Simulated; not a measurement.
**Si₂H₈S: search for a transition state**

Is there a first-order saddle for this four-centre ligand exchange, which should form Si1–S7, H2–H6 and break Si1–H2, H6–S7, and which two structures does it connect?

Program: an electronic-structure code, Gaussian basis. Level of theory: PBE0-D4, def2-SVP first, then def2-TZVP. These are calculated values, not measurements.

152 further runs of the same task are left out: 152 set aside as unsound or not needed.

### 1 The system as given

The guess: 11 atoms, charge 0, spin multiplicity 1.

Atoms are counted from 1 here; the program's logs count them from 0.

Bond lengths: Si1–H3 1.502 Å, Si1–H4 1.455 Å, Si1–Si5 2.303 Å, Si1–S7 2.357 Å, Si5–H8 1.465 Å, Si5–H9 1.463 Å, Si5–H10 1.470 Å, H6–S7 1.548 Å, S7–H11 1.327 Å. Angles: H3–Si1–H4 98.2°, H3–Si1–Si5 102.6°, H3–Si1–S7 92.3°, H4–Si1–Si5 139.3°, H4–Si1–S7 99.8°, Si5–Si1–S7 113.6°, Si1–Si5–H8 115.8°, Si1–Si5–H9 105.5°, Si1–Si5–H10 112.7°, H8–Si5–H9 108.7°, H8–Si5–H10 106.1°, H9–Si5–H10 107.7°, Si1–S7–H6 67.3°, Si1–S7–H11 96.0°, H6–S7–H11 90.9°.

Geometry (Å):

```xyz
11
charge 0, multiplicity 1
Si   -0.8829    0.1263   -0.3654
H    -0.3894   -1.7306    0.0924
H    -1.1341    1.4256   -1.0757
H    -2.1737   -0.4990   -0.6120
Si    0.4361    0.7692    1.4098
H     0.1419   -1.7766   -1.0505
S     0.3394   -0.7413   -2.1848
H     1.2824   -0.2777    1.9889
H    -0.4924    1.2420    2.4368
H     1.3355    1.8815    1.0732
H     1.5374   -0.4195   -1.7125
```

Distances that are to change: Si1–S7 2.36 Å, H2–H6 1.26 Å, Si1–H2 1.98 Å, H6–S7 1.55 Å.

### 2 Constrained relaxation of the guess

Input file hold/in.yaml:

```yaml
crystal:
  periodic: [false, false, false]
  atoms:
    - {symbol: Si, position_ang: [-0.882900, 0.126300, -0.365400]}
    - {symbol: H, position_ang: [-0.389400, -1.730600, 0.092400]}
    - {symbol: H, position_ang: [-1.134100, 1.425600, -1.075700]}
    - {symbol: H, position_ang: [-2.173700, -0.499000, -0.612000]}
    - {symbol: Si, position_ang: [0.436100, 0.769200, 1.409800]}
    - {symbol: H, position_ang: [0.141900, -1.776600, -1.050500]}
    - {symbol: S, position_ang: [0.339400, -0.741300, -2.184800]}
    - {symbol: H, position_ang: [1.282400, -0.277700, 1.988900]}
    - {symbol: H, position_ang: [-0.492400, 1.242000, 2.436800]}
    - {symbol: H, position_ang: [1.335500, 1.881500, 1.073200]}
    - {symbol: H, position_ang: [1.537400, -0.419500, -1.712500]}
basis:
  gaussian: {orbitals: def2-SVP}
hamiltonian: {xc: pbe0, dispersion: d4}
relax: {f_tol: 0.04, max_steps: 150, escape_saddle: false, constraints: [{distance: [0, 6]}, {distance: [1, 5]}, {distance: [0, 1]}, {distance: [5, 6]}]}
```

Launch:

```sh
dft run in.yaml --threads 4 --pin off --events-out ev --progress --plain --max-ram 9574MiB
```

After this run come: A starting Hessian; Saddle search in the small basis; Saddle search in triple zeta; Vibrations at the point found; Relaxing after a step of 0.30 Å one way along the mode; Relaxing after a step of 0.30 Å the other way along the mode.

Q: Predict the outcome of this session. Wanted: imaginary mode; barrier from the start side; barrier from the end side; energy of the step; pairs that change; zero-point energy at the saddle.

The runs gave:

```
                       quantity                                                     value
                 imaginary mode                                                1291i cm⁻¹
    barrier from the start side                                                  1.965 eV
      barrier from the end side                                                  2.329 eV
             energy of the step                                                 -0.364 eV
              pairs that change  Si1–S7 formed, H2–H6 formed, Si1–H2 broken, H6–S7 broken
zero-point energy at the saddle                                                  1.719 eV
```

What this shows: One imaginary mode, 1291i cm⁻¹, makes this a first-order saddle. Going downhill both ways gives the intended start and end. At PBE0-D4/def2-TZVP the electronic barrier is 1.965 eV, about 76 kT at 298 K, and the step runs 0.364 eV downhill. With so stiff a mode tunnelling counts: Wigner's rough correction is a factor of 2.6 at 298 K. Lower complexes than these ends may exist.

Timing: 160 of the runs behind this (inputs of 2 to 11 atoms) needed 0.1 s to 1.7 min of wall time each (median 1.8 s), on 4 threads of Arm Neoverse V1. Among them: PBE0-D4/def2-SVP (5 runs, 11 atoms), 0.8 to 48 s each; PBE0-D4/def2-TZVP relaxation (4 runs, 2 to 9 atoms), 0.15 to 12 s each; PBE0-D4/def2-TZVP vibrational analysis (7 runs, 2 to 11 atoms), 0.25 to 96 s each; PBE0-D4/def2-TZVP (2 runs, 11 atoms), 43 s to 1.7 min each. This isn't a like-for-like benchmark. The hosts were shared with other jobs. The program was a development build.
